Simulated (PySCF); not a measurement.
# C₃H₇GeN: core binding energies at several levels of theory, part 2 of 3

PySCF 2.14.0. Atoms count from 0.

## 6. Core holes by ΔSCF: PBE, X2C

What the job is given:

```
{"job": {"kind": "xps", "xc": "PBE"}, "charge": 0, "multiplicity": 1}
C     -1.003128     2.594257    -0.422853
C     -0.474801     1.564951    -0.042589
Ge     0.377543    -0.066779     0.510181
C     -0.900447    -1.515372     0.329468
N      1.851413    -0.469243    -0.506515
H     -1.469530     3.504471    -0.755850
H      0.869316     0.132722     1.952818
H     -1.245069    -1.585618    -0.712551
H     -1.773897    -1.339161     0.972781
H     -0.427179    -2.466387     0.612316
H      2.596779     0.220015    -0.441396
H      1.640954    -0.604811    -1.492876
```

With the program's defaults for keys left out, this is: delta-SCF UKS PBE, pcX-2 on the ionised atom, pcseg-1 elsewhere, spin-free X2C.

What it wrote:

```text
ground state, core basis on atom 0 (C), 149 functions
  cycle   1  E = -2266.62253185  |g| = 6.95e-01
  cycle   2  E = -2266.42535286  |g| = 1.11e+00
  cycle   3  E = -2266.73663633  |g| = 1.63e-01
  cycle   4  E = -2266.74237152  |g| = 6.23e-02
  cycle   5  E = -2266.74283018  |g| = 4.71e-02
  cycle   6  E = -2266.74339105  |g| = 9.08e-03
  cycle   7  E = -2266.74341281  |g| = 2.02e-03
  cycle   8  E = -2266.74341150  |g| = 7.10e-04
  cycle   9  E = -2266.74341344  |g| = 8.69e-05
  E(ground) = -2266.74748985 Eh
hole in C 1s of atom 0
  cycle   1  E = -2255.53805850  |g| = 1.52e+00
  cycle   2  E = -2251.24878394  |g| = 2.80e+00
  cycle   3  E = -2255.41826416  |g| = 1.10e+00
  cycle   4  E = -2255.78808132  |g| = 8.35e-01
  cycle   5  E = -2256.03234460  |g| = 4.06e-01
  cycle   6  E = -2256.10366770  |g| = 1.25e-01
  cycle   7  E = -2256.11198116  |g| = 4.03e-02
  cycle   8  E = -2256.11263978  |g| = 2.17e-02
  cycle   9  E = -2256.11289834  |g| = 5.79e-03
  cycle  10  E = -2256.11292073  |g| = 1.40e-03
  cycle  11  E = -2256.11292262  |g| = 6.54e-04
  cycle  12  E = -2256.11292416  |g| = 2.83e-04
  E(ion) = -2256.11698106 Eh   <S^2> = 0.7807   hole on atom = 1.000   binding energy = 289.271 eV
ground state, core basis on atom 1 (C), 149 functions
  cycle   1  E = -2266.74434361  |g| = 7.69e-02
  cycle   2  E = -2266.74227327  |g| = 9.38e-02
  cycle   3  E = -2266.74264428  |g| = 8.58e-02
  cycle   4  E = -2266.74452987  |g| = 9.61e-03
  cycle   5  E = -2266.74455805  |g| = 1.52e-03
  cycle   6  E = -2266.74455903  |g| = 3.54e-04
  E(ground) = -2266.74858063 Eh
hole in C 1s of atom 1
  cycle   1  E = -2255.54511330  |g| = 1.53e+00
  cycle   2  E = -2252.29436994  |g| = 2.60e+00
  cycle   3  E = -2255.58394810  |g| = 9.83e-01
  cycle   4  E = -2255.93385987  |g| = 6.48e-01
  cycle   5  E = -2256.05268680  |g| = 3.70e-01
  cycle   6  E = -2256.10784574  |g| = 1.33e-01
  cycle   7  E = -2256.11803594  |g| = 2.69e-02
  cycle   8  E = -2256.11838559  |g| = 1.30e-02
  cycle   9  E = -2256.11848334  |g| = 3.62e-03
  cycle  10  E = -2256.11849734  |g| = 1.52e-03
  cycle  11  E = -2256.11850146  |g| = 7.28e-04
  cycle  12  E = -2256.11850191  |g| = 2.09e-04
  E(ion) = -2256.12252940 Eh   <S^2> = 0.7851   hole on atom = 1.000   binding energy = 289.150 eV
ground state, core basis on atom 3 (C), 149 functions
  cycle   1  E = -2266.74058696  |g| = 7.33e-02
  cycle   2  E = -2266.73984298  |g| = 5.75e-02
  cycle   3  E = -2266.73863423  |g| = 8.86e-02
  cycle   4  E = -2266.74063563  |g| = 1.58e-02
  cycle   5  E = -2266.74070713  |g| = 1.22e-03
  cycle   6  E = -2266.74070082  |g| = 2.65e-04
  E(ground) = -2266.74464678 Eh
hole in C 1s of atom 3
  cycle   1  E = -2255.53405937  |g| = 1.52e+00
  cycle   2  E = -2254.11938683  |g| = 2.20e+00
  cycle   3  E = -2255.97334867  |g| = 4.95e-01
  cycle   4  E = -2255.92172013  |g| = 5.75e-01
  cycle   5  E = -2256.07260467  |g| = 2.33e-01
  cycle   6  E = -2256.09953799  |g| = 6.99e-02
  cycle   7  E = -2256.10156470  |g| = 2.28e-02
  cycle   8  E = -2256.10184485  |g| = 5.08e-03
  cycle   9  E = -2256.10186090  |g| = 1.06e-03
  cycle  10  E = -2256.10186155  |g| = 3.80e-04
  E(ion) = -2256.10588278 Eh   <S^2> = 0.7609   hole on atom = 1.000   binding energy = 289.496 eV
ground state, core basis on atom 4 (N), 149 functions
  cycle   1  E = -2266.75485243  |g| = 9.08e-02
  cycle   2  E = -2266.75466234  |g| = 3.56e-02
  cycle   3  E = -2266.75420166  |g| = 5.72e-02
  cycle   4  E = -2266.75492442  |g| = 1.06e-02
  cycle   5  E = -2266.75494836  |g| = 3.69e-03
  cycle   6  E = -2266.75494688  |g| = 7.40e-04
  cycle   7  E = -2266.75494892  |g| = 1.02e-04
  E(ground) = -2266.75887031 Eh
hole in N 1s of atom 4
  cycle   1  E = -2251.22181497  |g| = 1.88e+00
  cycle   2  E = -2246.90664749  |g| = 3.03e+00
  cycle   3  E = -2250.99861759  |g| = 1.22e+00
  cycle   4  E = -2251.86349028  |g| = 3.23e-01
  cycle   5  E = -2251.80119776  |g| = 4.80e-01
  cycle   6  E = -2251.91191221  |g| = 1.62e-01
  cycle   7  E = -2251.92501034  |g| = 4.33e-02
  cycle   8  E = -2251.92590453  |g| = 1.07e-02
  cycle   9  E = -2251.92596409  |g| = 3.20e-03
  cycle  10  E = -2251.92597019  |g| = 7.40e-04
  cycle  11  E = -2251.92596939  |g| = 2.37e-04
  E(ion) = -2251.92990114 Eh   <S^2> = 0.7591   hole on atom = 1.000   binding energy = 403.517 eV
```

It took 18 s on 1 thread of Arm Neoverse V1, shared host; peak memory 0.5 GiB.

Binding energies by hole, beside the orbital energy of the ground state; the difference holds orbital relaxation and, for a density functional, its self-interaction error:

```
     hole  stands for                 environment  ΔSCF (eV)  −ε (eV)   ⟨S²⟩
C1s on C0          C0      terminal alkyne carbon     289.27    269.0  0.781
C1s on C1          C1               alkyne carbon     289.15    268.9  0.785
C1s on C3          C3  methyl carbon bonded to Ge     289.50    269.1  0.761
N1s on N4          N4  nitrogen bonded to Ge, 2 H     403.52    380.3  0.759
```

## 7. X-ray photoelectron lines: HF, X2C

The job, as its differences from that of step 6:

```diff
@@ -1,2 +1,2 @@
-{"job": {"kind": "xps", "xc": "PBE"}, "charge": 0, "multiplicity": 1}
+{"job": {"kind": "xps", "xc": "HF"}, "charge": 0, "multiplicity": 1}
 C     -1.003128     2.594257    -0.422853
```

Method: delta-SCF UKS HF, pcX-2 on the ionised atom, pcseg-1 elsewhere, spin-free X2C.

What it wrote:

```text
ground state, core basis on atom 0 (C), 149 functions
  cycle   1  E = -2264.39737853  |g| = 3.79e-01
  cycle   2  E = -2264.44711481  |g| = 1.11e-01
  cycle   3  E = -2264.45112912  |g| = 5.14e-02
  cycle   4  E = -2264.45185217  |g| = 9.08e-03
  cycle   5  E = -2264.45187965  |g| = 1.99e-03
  cycle   6  E = -2264.45188164  |g| = 7.24e-04
  cycle   7  E = -2264.45188197  |g| = 2.92e-04
  E(ground) = -2264.45188197 Eh
hole in C 1s of atom 0
  cycle   1  E = -2253.21143581  |g| = 1.49e+00
  cycle   2  E = -2253.45810078  |g| = 9.64e-01
  cycle   3  E = -2253.76423857  |g| = 2.09e-01
  cycle   4  E = -2253.78346940  |g| = 5.66e-02
  cycle   5  E = -2253.78596656  |g| = 2.76e-02
  cycle   6  E = -2253.78799823  |g| = 2.50e-02
  cycle   7  E = -2253.79045723  |g| = 2.26e-02
  cycle   8  E = -2253.79582979  |g| = 1.62e-02
  cycle   9  E = -2253.79737121  |g| = 4.51e-03
  cycle  10  E = -2253.79736142  |g| = 3.36e-03
  cycle  11  E = -2253.79739995  |g| = 8.36e-04
  cycle  12  E = -2253.79740032  |g| = 6.21e-04
  cycle  13  E = -2253.79740173  |g| = 1.74e-04
  E(ion) = -2253.79740173 Eh   <S^2> = 1.1935   hole on atom = 1.000   binding energy = 289.923 eV
ground state, core basis on atom 1 (C), 149 functions
  cycle   1  E = -2264.45488836  |g| = 2.79e-02
  cycle   2  E = -2264.45496963  |g| = 8.82e-03
  cycle   3  E = -2264.45498237  |g| = 5.79e-03
  cycle   4  E = -2264.45499039  |g| = 3.20e-04
  E(ground) = -2264.45499039 Eh
hole in C 1s of atom 1
  cycle   1  E = -2253.22916920  |g| = 1.49e+00
  cycle   2  E = -2253.42014510  |g| = 1.02e+00
  cycle   3  E = -2253.77484457  |g| = 2.34e-01
  cycle   4  E = -2253.79847679  |g| = 5.14e-02
  cycle   5  E = -2253.80078935  |g| = 2.75e-02
  cycle   6  E = -2253.80313346  |g| = 2.57e-02
  cycle   7  E = -2253.80635862  |g| = 2.40e-02
  cycle   8  E = -2253.81341506  |g| = 1.69e-02
  cycle   9  E = -2253.81455085  |g| = 9.76e-03
  cycle  10  E = -2253.81434963  |g| = 9.29e-03
  cycle  11  E = -2253.81480001  |g| = 9.03e-04
  cycle  12  E = -2253.81479672  |g| = 1.10e-03
  cycle  13  E = -2253.81480164  |g| = 2.64e-04
  E(ion) = -2253.81480164 Eh   <S^2> = 1.2735   hole on atom = 1.000   binding energy = 289.534 eV
ground state, core basis on atom 3 (C), 149 functions
  cycle   1  E = -2264.44996538  |g| = 2.99e-02
  cycle   2  E = -2264.45009273  |g| = 8.06e-03
  cycle   3  E = -2264.45010530  |g| = 4.96e-03
  cycle   4  E = -2264.45011161  |g| = 7.78e-04
  cycle   5  E = -2264.45011184  |g| = 2.43e-04
  E(ground) = -2264.45011184 Eh
hole in C 1s of atom 3
  cycle   1  E = -2253.22261402  |g| = 1.49e+00
  cycle   2  E = -2253.58169319  |g| = 7.78e-01
  cycle   3  E = -2253.78194883  |g| = 9.92e-02
  cycle   4  E = -2253.78622007  |g| = 2.26e-02
  cycle   5  E = -2253.78675011  |g| = 1.57e-02
  cycle   6  E = -2253.78711478  |g| = 8.58e-03
  cycle   7  E = -2253.78728324  |g| = 3.32e-03
  cycle   8  E = -2253.78730064  |g| = 1.26e-03
  cycle   9  E = -2253.78730332  |g| = 4.16e-04
  E(ion) = -2253.78730332 Eh   <S^2> = 0.7861   hole on atom = 1.000   binding energy = 290.150 eV
ground state, core basis on atom 4 (N), 149 functions
  cycle   1  E = -2264.46446783  |g| = 3.50e-02
  cycle   2  E = -2264.46463208  |g| = 7.24e-03
  cycle   3  E = -2264.46464488  |g| = 3.42e-03
  cycle   4  E = -2264.46464799  |g| = 6.97e-04
  cycle   5  E = -2264.46464822  |g| = 3.26e-04
  E(ground) = -2264.46464822 Eh
hole in N 1s of atom 4
  cycle   1  E = -2248.91659170  |g| = 1.84e+00
  cycle   2  E = -2249.33207255  |g| = 1.03e+00
  cycle   3  E = -2249.61200696  |g| = 1.07e-01
  cycle   4  E = -2249.61613379  |g| = 2.19e-02
  cycle   5  E = -2249.61668772  |g| = 1.26e-02
  cycle   6  E = -2249.61690974  |g| = 6.74e-03
  cycle   7  E = -2249.61697117  |g| = 2.71e-03
  cycle   8  E = -2249.61698081  |g| = 9.98e-04
  cycle   9  E = -2249.61698237  |g| = 3.92e-04
  E(ion) = -2249.61698237 Eh   <S^2> = 0.7780   hole on atom = 1.000   binding energy = 404.026 eV
```

Wall time 23 s (1 thread of Arm Neoverse V1, shared host); peak memory 0.5 GiB.

The holes in one table. −ε is the ground-state orbital energy:

```
     hole  stands for                 environment          ΔSCF (eV)  −ε (eV)   ⟨S²⟩
C1s on C0          C0      terminal alkyne carbon  289.92 (doubtful)    305.9  1.194
C1s on C1          C1               alkyne carbon  289.53 (doubtful)    305.5  1.274
C1s on C3          C3  methyl carbon bonded to Ge             290.15    305.5  0.786
N1s on N4          N4  nitrogen bonded to Ge, 2 H             404.03    423.1  0.778
```

Doubtful: the ion did not converge, its hole moved, or its ⟨S²⟩ is well above 0.75.

## 8. X-ray photoelectron lines: SCAN, X2C

The job, as its differences from that of step 7:

```diff
@@ -1,2 +1,2 @@
-{"job": {"kind": "xps", "xc": "HF"}, "charge": 0, "multiplicity": 1}
+{"job": {"kind": "xps", "basis": "pcX-1"}, "charge": 0, "multiplicity": 1}
 C     -1.003128     2.594257    -0.422853
```

Method: delta-SCF UKS SCAN, pcX-1 on the ionised atom, pcseg-1 elsewhere, spin-free X2C.

What it wrote:

```text
ground state, core basis on atom 0 (C), 128 functions
  cycle   1  E = -2267.02526601  |g| = 6.56e-01
  cycle   2  E = -2266.91944807  |g| = 9.03e-01
  cycle   3  E = -2267.12420120  |g| = 1.69e-01
  cycle   4  E = -2267.13087144  |g| = 6.60e-02
  cycle   5  E = -2267.13167441  |g| = 3.79e-02
  cycle   6  E = -2267.13204306  |g| = 6.51e-03
  cycle   7  E = -2267.13205596  |g| = 2.13e-03
  cycle   8  E = -2267.13205566  |g| = 8.89e-04
  cycle   9  E = -2267.13205601  |g| = 1.48e-04
  E(ground) = -2267.27236614 Eh
hole in C 1s of atom 0
  cycle   1  E = -2255.89300692  |g| = 1.50e+00
  cycle   2  E = -2252.53786799  |g| = 2.52e+00
  cycle   3  E = -2255.92987964  |g| = 9.71e-01
  cycle   4  E = -2256.26257251  |g| = 6.60e-01
  cycle   5  E = -2256.41380436  |g| = 3.39e-01
  cycle   6  E = -2256.46536612  |g| = 8.28e-02
  cycle   7  E = -2256.46947524  |g| = 2.98e-02
  cycle   8  E = -2256.47009638  |g| = 1.36e-02
  cycle   9  E = -2256.47036538  |g| = 7.82e-03
  cycle  10  E = -2256.47049429  |g| = 5.26e-03
  cycle  11  E = -2256.47056884  |g| = 2.21e-03
  cycle  12  E = -2256.47057591  |g| = 8.46e-04
  cycle  13  E = -2256.47057810  |g| = 3.63e-04
  E(ion) = -2256.60993565 Eh   <S^2> = 0.8415   hole on atom = 1.000   binding energy = 290.140 eV
ground state, core basis on atom 1 (C), 128 functions
  cycle   1  E = -2267.13017393  |g| = 6.72e-02
  cycle   2  E = -2267.12149199  |g| = 1.92e-01
  cycle   3  E = -2267.13124306  |g| = 7.62e-03
  cycle   4  E = -2267.13125832  |g| = 3.34e-03
  cycle   5  E = -2267.13125771  |g| = 8.42e-04
  cycle   6  E = -2267.13126104  |g| = 3.29e-04
  E(ground) = -2267.27129388 Eh
hole in C 1s of atom 1
  cycle   1  E = -2255.89781274  |g| = 1.51e+00
  cycle   2  E = -2253.47875390  |g| = 2.31e+00
  cycle   3  E = -2256.07013879  |g| = 8.65e-01
  cycle   4  E = -2256.37690646  |g| = 4.67e-01
  cycle   5  E = -2256.43564945  |g| = 2.80e-01
  cycle   6  E = -2256.46915717  |g| = 9.12e-02
  cycle   7  E = -2256.47424654  |g| = 2.09e-02
  cycle   8  E = -2256.47474326  |g| = 1.21e-02
  cycle   9  E = -2256.47510881  |g| = 8.10e-03
  cycle  10  E = -2256.47531844  |g| = 4.56e-03
  cycle  11  E = -2256.47536284  |g| = 2.23e-03
  cycle  12  E = -2256.47537123  |g| = 7.70e-04
  cycle  13  E = -2256.47537197  |g| = 2.66e-04
  E(ion) = -2256.61447528 Eh   <S^2> = 0.8664   hole on atom = 1.000   binding energy = 289.987 eV
ground state, core basis on atom 3 (C), 128 functions
  cycle   1  E = -2267.12909593  |g| = 5.13e-02
  cycle   2  E = -2267.12586752  |g| = 1.19e-01
  cycle   3  E = -2267.12958701  |g| = 2.35e-02
  cycle   4  E = -2267.12973536  |g| = 4.51e-03
  cycle   5  E = -2267.12973764  |g| = 7.47e-04
  cycle   6  E = -2267.12973994  |g| = 2.08e-04
  E(ground) = -2267.26920546 Eh
hole in C 1s of atom 3
  cycle   1  E = -2255.88958355  |g| = 1.50e+00
  cycle   2  E = -2255.21484221  |g| = 1.78e+00
  cycle   3  E = -2256.38088481  |g| = 4.07e-01
  cycle   4  E = -2256.34943449  |g| = 4.36e-01
  cycle   5  E = -2256.45555828  |g| = 9.76e-02
  cycle   6  E = -2256.46023147  |g| = 3.31e-02
  cycle   7  E = -2256.46076673  |g| = 8.45e-03
  cycle   8  E = -2256.46079605  |g| = 4.36e-03
  cycle   9  E = -2256.46080962  |g| = 1.07e-03
  cycle  10  E = -2256.46080885  |g| = 4.33e-04
  E(ion) = -2256.59964936 Eh   <S^2> = 0.7676   hole on atom = 1.000   binding energy = 290.333 eV
ground state, core basis on atom 4 (N), 128 functions
  cycle   1  E = -2267.12973893  |g| = 4.74e-02
  cycle   2  E = -2267.12888016  |g| = 7.36e-02
  cycle   3  E = -2267.13021321  |g| = 8.53e-03
  cycle   4  E = -2267.13021623  |g| = 7.91e-03
  cycle   5  E = -2267.13023083  |g| = 3.14e-03
  cycle   6  E = -2267.13022902  |g| = 3.04e-04
  E(ground) = -2267.26802460 Eh
hole in N 1s of atom 4
  cycle   1  E = -2251.56807510  |g| = 1.85e+00
  cycle   2  E = -2250.58865122  |g| = 2.17e+00
  cycle   3  E = -2252.12299762  |g| = 5.36e-01
  cycle   4  E = -2252.11457142  |g| = 4.92e-01
  cycle   5  E = -2252.24417146  |g| = 2.10e-01
  cycle   6  E = -2252.26790448  |g| = 4.47e-02
  cycle   7  E = -2252.26901314  |g| = 6.80e-03
  cycle   8  E = -2252.26904183  |g| = 2.67e-03
  cycle   9  E = -2252.26904457  |g| = 1.58e-03
  cycle  10  E = -2252.26904553  |g| = 6.68e-04
  cycle  11  E = -2252.26904611  |g| = 2.75e-04
  E(ion) = -2252.40650247 Eh   <S^2> = 0.7653   hole on atom = 1.000   binding energy = 404.403 eV
```

It took 24 s on 1 thread of Arm Neoverse V1, shared host; peak memory 0.5 GiB.

The holes in one table. −ε is the ground-state orbital energy:

```
     hole  stands for                 environment          ΔSCF (eV)  −ε (eV)   ⟨S²⟩
C1s on C0          C0      terminal alkyne carbon             290.14    273.4  0.842
C1s on C1          C1               alkyne carbon  289.99 (doubtful)    273.3  0.866
C1s on C3          C3  methyl carbon bonded to Ge             290.33    273.5  0.768
N1s on N4          N4  nitrogen bonded to Ge, 2 H             404.40    385.3  0.765
```

Doubtful: the ion did not converge, its hole moved, or its ⟨S²⟩ is well above 0.75. Rows just under that mark are hardly safer.

## 9. X-ray photoelectron lines: SCAN, X2C

The job, as its differences from that of step 8:

```diff
@@ -1,2 +1,2 @@
-{"job": {"kind": "xps", "basis": "pcX-1"}, "charge": 0, "multiplicity": 1}
+{"job": {"kind": "xps", "basis": "def2-TZVP"}, "charge": 0, "multiplicity": 1}
 C     -1.003128     2.594257    -0.422853
```

Method: delta-SCF UKS SCAN, def2-TZVP on the ionised atom, pcseg-1 elsewhere, spin-free X2C.

What it wrote:

```text
ground state, core basis on atom 0 (C), 135 functions
  cycle   1  E = -2267.04032563  |g| = 6.64e-01
  cycle   2  E = -2266.92763163  |g| = 9.22e-01
  cycle   3  E = -2267.14400257  |g| = 1.64e-01
  cycle   4  E = -2267.15013483  |g| = 6.81e-02
  cycle   5  E = -2267.15105500  |g| = 3.57e-02
  cycle   6  E = -2267.15138640  |g| = 6.16e-03
  cycle   7  E = -2267.15139733  |g| = 1.79e-03
  cycle   8  E = -2267.15139858  |g| = 7.96e-04
  cycle   9  E = -2267.15139860  |g| = 1.79e-04
  E(ground) = -2267.29229352 Eh
hole in C 1s of atom 0
  cycle   1  E = -2255.91061824  |g| = 1.46e+00
  cycle   2  E = -2252.50371684  |g| = 2.40e+00
  cycle   3  E = -2255.90595793  |g| = 9.90e-01
  cycle   4  E = -2256.27461284  |g| = 6.37e-01
  cycle   5  E = -2256.41276872  |g| = 3.52e-01
  cycle   6  E = -2256.46963271  |g| = 8.89e-02
  cycle   7  E = -2256.47447766  |g| = 3.19e-02
  cycle   8  E = -2256.47517196  |g| = 1.32e-02
  cycle   9  E = -2256.47543527  |g| = 8.03e-03
  cycle  10  E = -2256.47557713  |g| = 5.45e-03
  cycle  11  E = -2256.47567100  |g| = 2.60e-03
  cycle  12  E = -2256.47568416  |g| = 9.76e-04
  cycle  13  E = -2256.47568570  |g| = 5.08e-04
  cycle  14  E = -2256.47568691  |g| = 1.41e-04
  E(ion) = -2256.61534056 Eh   <S^2> = 0.8391   hole on atom = 1.000   binding energy = 290.535 eV
ground state, core basis on atom 1 (C), 135 functions
  cycle   1  E = -2267.15326309  |g| = 3.90e-02
  cycle   2  E = -2267.15042590  |g| = 1.10e-01
  cycle   3  E = -2267.15364012  |g| = 7.28e-03
  cycle   4  E = -2267.15365073  |g| = 1.83e-03
  cycle   5  E = -2267.15365347  |g| = 1.00e-03
  cycle   6  E = -2267.15365474  |g| = 1.70e-04
  E(ground) = -2267.29428547 Eh
hole in C 1s of atom 1
  cycle   1  E = -2255.91892487  |g| = 1.47e+00
  cycle   2  E = -2253.48635669  |g| = 2.16e+00
  cycle   3  E = -2256.02464733  |g| = 9.14e-01
  cycle   4  E = -2256.38654249  |g| = 4.50e-01
  cycle   5  E = -2256.43590471  |g| = 2.94e-01
  cycle   6  E = -2256.47529684  |g| = 9.69e-02
  cycle   7  E = -2256.48092455  |g| = 2.16e-02
  cycle   8  E = -2256.48139063  |g| = 1.18e-02
  cycle   9  E = -2256.48171928  |g| = 8.51e-03
  cycle  10  E = -2256.48200499  |g| = 4.78e-03
  cycle  11  E = -2256.48206921  |g| = 2.35e-03
  cycle  12  E = -2256.48207623  |g| = 1.09e-03
  cycle  13  E = -2256.48207782  |g| = 4.35e-04
  E(ion) = -2256.62153345 Eh   <S^2> = 0.8620   hole on atom = 1.000   binding energy = 290.420 eV
ground state, core basis on atom 3 (C), 135 functions
  cycle   1  E = -2267.14926134  |g| = 2.44e-02
  cycle   2  E = -2267.14851977  |g| = 5.72e-02
  cycle   3  E = -2267.14938007  |g| = 1.08e-02
  cycle   4  E = -2267.14941390  |g| = 2.99e-03
  cycle   5  E = -2267.14941466  |g| = 6.74e-04
  cycle   6  E = -2267.14941461  |g| = 1.51e-04
  E(ground) = -2267.28928487 Eh
hole in C 1s of atom 3
  cycle   1  E = -2255.90771298  |g| = 1.47e+00
  cycle   2  E = -2255.28562260  |g| = 1.62e+00
  cycle   3  E = -2256.36233351  |g| = 4.50e-01
  cycle   4  E = -2256.35689745  |g| = 4.31e-01
  cycle   5  E = -2256.45990232  |g| = 9.24e-02
  cycle   6  E = -2256.46417751  |g| = 3.18e-02
  cycle   7  E = -2256.46465265  |g| = 8.93e-03
  cycle   8  E = -2256.46469145  |g| = 4.01e-03
  cycle   9  E = -2256.46470348  |g| = 1.16e-03
  cycle  10  E = -2256.46470420  |g| = 4.21e-04
  E(ion) = -2256.60369876 Eh   <S^2> = 0.7664   hole on atom = 1.000   binding energy = 290.770 eV
ground state, core basis on atom 4 (N), 135 functions
  cycle   1  E = -2267.16270059  |g| = 2.30e-02
  cycle   2  E = -2267.16265980  |g| = 2.53e-02
  cycle   3  E = -2267.16278065  |g| = 1.28e-02
  cycle   4  E = -2267.16281421  |g| = 5.73e-03
  cycle   5  E = -2267.16282081  |g| = 1.58e-03
  cycle   6  E = -2267.16282150  |g| = 4.57e-04
  E(ground) = -2267.30116407 Eh
hole in N 1s of atom 4
  cycle   1  E = -2251.59453641  |g| = 1.80e+00
  cycle   2  E = -2250.61826500  |g| = 2.00e+00
  cycle   3  E = -2252.09874714  |g| = 5.91e-01
  cycle   4  E = -2252.13774310  |g| = 4.78e-01
  cycle   5  E = -2252.25020970  |g| = 2.35e-01
  cycle   6  E = -2252.28029249  |g| = 4.69e-02
  cycle   7  E = -2252.28143752  |g| = 6.87e-03
  cycle   8  E = -2252.28146605  |g| = 2.96e-03
  cycle   9  E = -2252.28147373  |g| = 1.67e-03
  cycle  10  E = -2252.28147344  |g| = 7.52e-04
  cycle  11  E = -2252.28147480  |g| = 2.94e-04
  E(ion) = -2252.41885845 Eh   <S^2> = 0.7646   hole on atom = 1.000   binding energy = 404.968 eV
```

Wall time 28 s (1 thread of Arm Neoverse V1, shared host); peak memory 0.5 GiB.

The holes in one table. −ε is the ground-state orbital energy:

```
     hole  stands for                 environment          ΔSCF (eV)  −ε (eV)   ⟨S²⟩
C1s on C0          C0      terminal alkyne carbon             290.53    273.5  0.839
C1s on C1          C1               alkyne carbon  290.42 (doubtful)    273.3  0.862
C1s on C3          C3  methyl carbon bonded to Ge             290.77    273.5  0.766
N1s on N4          N4  nitrogen bonded to Ge, 2 H             404.97    385.4  0.765
```

Doubtful: the ion did not converge, its hole moved, or its ⟨S²⟩ is well above 0.75. Rows just under that mark are hardly safer.

[end of part 2 of 3]
